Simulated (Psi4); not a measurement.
# SnH3 (SMILES [SnH3]): UPBE/def2-TZVP (core potential, sweep point 7)

What is the vertical ionisation energy of SnH3 at UPBE/def2-TZVP (core potential, sweep point 7)? 

Program for the calculation: Psi4 1.11.

4 further runs of the same task are left out: 4 set aside as unsound or not needed.

## 1. The system as given

SnH3 has 4 atoms, charge 0, and is taken as a doublet. As SMILES, `[SnH3]`. The shape is that of a PBE0-D4/def2-TZVP optimisation.

Bond lengths: Sn1–H2 1.715 Å, Sn1–H3 1.715 Å, Sn1–H4 1.715 Å. Angles: H2–Sn1–H3 109.6°, H2–Sn1–H4 109.6°, H3–Sn1–H4 109.6°.

## 2. The energy at UPBE/def2-TZVP (core potential, sweep point 7)

The input, job.inp:

```
memory 1600 mb

molecule m {
  0 2
  Sn     0.280200    -0.211600    -0.271700
  H      1.055200     0.011000     1.241700
  H     -1.125000    -1.172200    -0.064000
  H     -0.154900     1.312500    -0.926300
  symmetry c1
}

set basis def2-TZVP
set reference uks
set puream true
set scf_type pk
set dft_radial_points 99
set dft_spherical_points 590
set d_convergence 1e-10
set e_convergence 1e-10
set maxiter 150

energy_value, wavefunction = energy('pbe', return_wfn=True)
print_variables()
```

Run with:

```console
$ psi4 job.inp job.out -n 1
```

job.out:

```text
[...]
    !!!  WARNING: ECP capability is in beta. Please check occupations closely.  !!!
[...]
  Running in c1 symmetry.
[...]
  Nuclear repulsion =   20.933398960836097
[...]
  Multiplicity = 2
[...]
  Nalpha       = 13
  Nbeta        = 12
[...]
    Number of basis functions: 68
[...]
 WARNING: Atomic UHF is not converging! Try casting from a smaller basis or call Rob at CCMST.
   -------------------------
[...]
   @UKS iter   1:  -215.81989075528779   -9.53770e-01   9.68276e-03 ADIIS/DIIS
[...]
   @UKS iter  14:  -216.02694865371845    2.27374e-13   4.45484e-11 DIIS
[...]
   @S^2 Observed:                7.512243995E-01
[...]
    Orbital Energies [Eh]
    ---------------------
    Alpha Occupied:
       1A     -4.893531     2A     -3.276796     3A     -3.271717
       4A     -3.271717     5A     -0.939172     6A     -0.939171
       7A     -0.938975     8A     -0.934216     9A     -0.934216
      10A     -0.468531    11A     -0.296373    12A     -0.296371
      13A     -0.188593
    Alpha Virtual:
      14A     -0.014599    15A     -0.002610    16A     -0.002607
      17A      0.074760    18A      0.074761    19A      0.078468
      20A      0.116364    21A      0.128542    22A      0.128542
      23A      0.228584    24A      0.269018    25A      0.269019
[...]
  @UKS Final Energy:  -216.02694865371845
   => Energetics <=
    Nuclear Repulsion Energy =             20.9333989608360973
    One-Electron Energy =                -419.5535572819973140
    Two-Electron Energy =                 201.6698710284020422
    DFT Exchange-Correlation Energy =     -19.0766613609592675
    Empirical Dispersion Energy =           0.0000000000000000
    VV10 Nonlocal Energy =                  0.0000000000000000
    Total Energy =                       -216.0269486537184491
[...]
 Multipole Moments:
 ------------------------------------------------------------------------------------
     Multipole            Electronic (a.u.)      Nuclear  (a.u.)        Total (a.u.)
 ------------------------------------------------------------------------------------
 L = 1.  Multiply by 2.5417464519 to convert [e a0] to [Debye]
 Dipole X            :          1.6681675           -1.6005023            0.0676651
 Dipole Y            :         -1.2309984            1.1810334           -0.0499650
 Dipole Z            :         -1.6700456            1.6023052           -0.0677404
 Magnitude           :                                                    0.1079992
[...]
```

It took 11 s on 1 thread of Intel Xeon Platinum 8488C (Sapphire Rapids), shared host; peak memory 0.66 GiB.

## 3. The singlet cation at the same level

The input, input.dat:

```
memory 1600 mb

molecule {
  1 1
  Sn     0.280200    -0.211600    -0.271700
  H      1.055200     0.011000     1.241700
  H     -1.125000    -1.172200    -0.064000
  H     -0.154900     1.312500    -0.926300
  symmetry c1
}

set puream true
set scf_type pk
set dft_radial_points 99
set dft_spherical_points 590
set d_convergence 1e-10
set e_convergence 1e-10

e_tot = energy('pbe/def2-TZVP')
```

Run with:

```console
$ psi4 -i input.dat -o output.dat -n 1
```

output.dat:

```text
[...]
    !!!  WARNING: ECP capability is in beta. Please check occupations closely.  !!!
[...]
  Running in c1 symmetry.
[...]
  Nuclear repulsion =   20.933398960836097
[...]
  Multiplicity = 1
[...]
  Nalpha       = 12
  Nbeta        = 12
[...]
    Number of basis functions: 68
[...]
 WARNING: Atomic UHF is not converging! Try casting from a smaller basis or call Rob at CCMST.
   -------------------------
[...]
   @RKS iter   1:  -215.61167338263277   -7.45552e-01   7.97640e-03 DIIS/ADIIS
[...]
   @RKS iter  12:  -215.72106075785274   -2.84217e-14   3.82805e-11 DIIS
[...]
    Orbital Energies [Eh]
    ---------------------
    Doubly Occupied:
       1A     -5.182841     2A     -3.573837     3A     -3.556911
       4A     -3.556911     5A     -1.232192     6A     -1.228666
       7A     -1.228665     8A     -1.215997     9A     -1.215996
      10A     -0.721097    11A     -0.535317    12A     -0.535315
[...]
  @RKS Final Energy:  -215.72106075785274
   => Energetics <=
    Nuclear Repulsion Energy =             20.9333989608360973
    One-Electron Energy =                -412.6023061244291625
    Two-Electron Energy =                 194.7736545602289482
    DFT Exchange-Correlation Energy =     -18.8258081544886267
    Empirical Dispersion Energy =           0.0000000000000000
    VV10 Nonlocal Energy =                  0.0000000000000000
    Total Energy =                       -215.7210607578527402
[...]
 Multipole Moments:
 ------------------------------------------------------------------------------------
     Multipole            Electronic (a.u.)      Nuclear  (a.u.)        Total (a.u.)
 ------------------------------------------------------------------------------------
 L = 1.  Multiply by 2.5417464519 to convert [e a0] to [Debye]
 Dipole X            :          1.7874022           -1.6005023            0.1868998
 Dipole Y            :         -1.3189452            1.1810334           -0.1379118
 Dipole Z            :         -1.7894190            1.6023052           -0.1871138
 Magnitude           :                                                    0.2982663
[...]
```

Wall time 7.8 s (1 thread of Intel Xeon Platinum 8488C (Sapphire Rapids), shared host); peak memory 0.66 GiB.

## 4. What came out

At UPBE/def2-TZVP (core potential, sweep point 7):

| quantity | value |
| --- | --- |
| doublet SnH3: total energy | -216.02695 Eh |
| doublet SnH3: dipole moment | 0.27 D |
| doublet SnH3: HOMO energy (highest over α and β) | -5.13 eV |
| doublet SnH3: LUMO energy (lowest over α and β) | -3.96 eV |
| doublet SnH3: ⟨S²⟩ | 0.751 |
| singlet cation: total energy | -215.72106 Eh |
| singlet cation: HOMO energy | -14.57 eV |
| singlet cation: LUMO energy | -11.49 eV |
| singlet cation: HOMO–LUMO gap | 3.07 eV |
| vertical ionisation energy (to the singlet cation) | 8.324 eV |

**Reading.** Removing an electron at fixed nuclei costs 8.32 eV (192 kcal/mol). Only the singlet of the ionised species was computed; a triplet could lie lower.
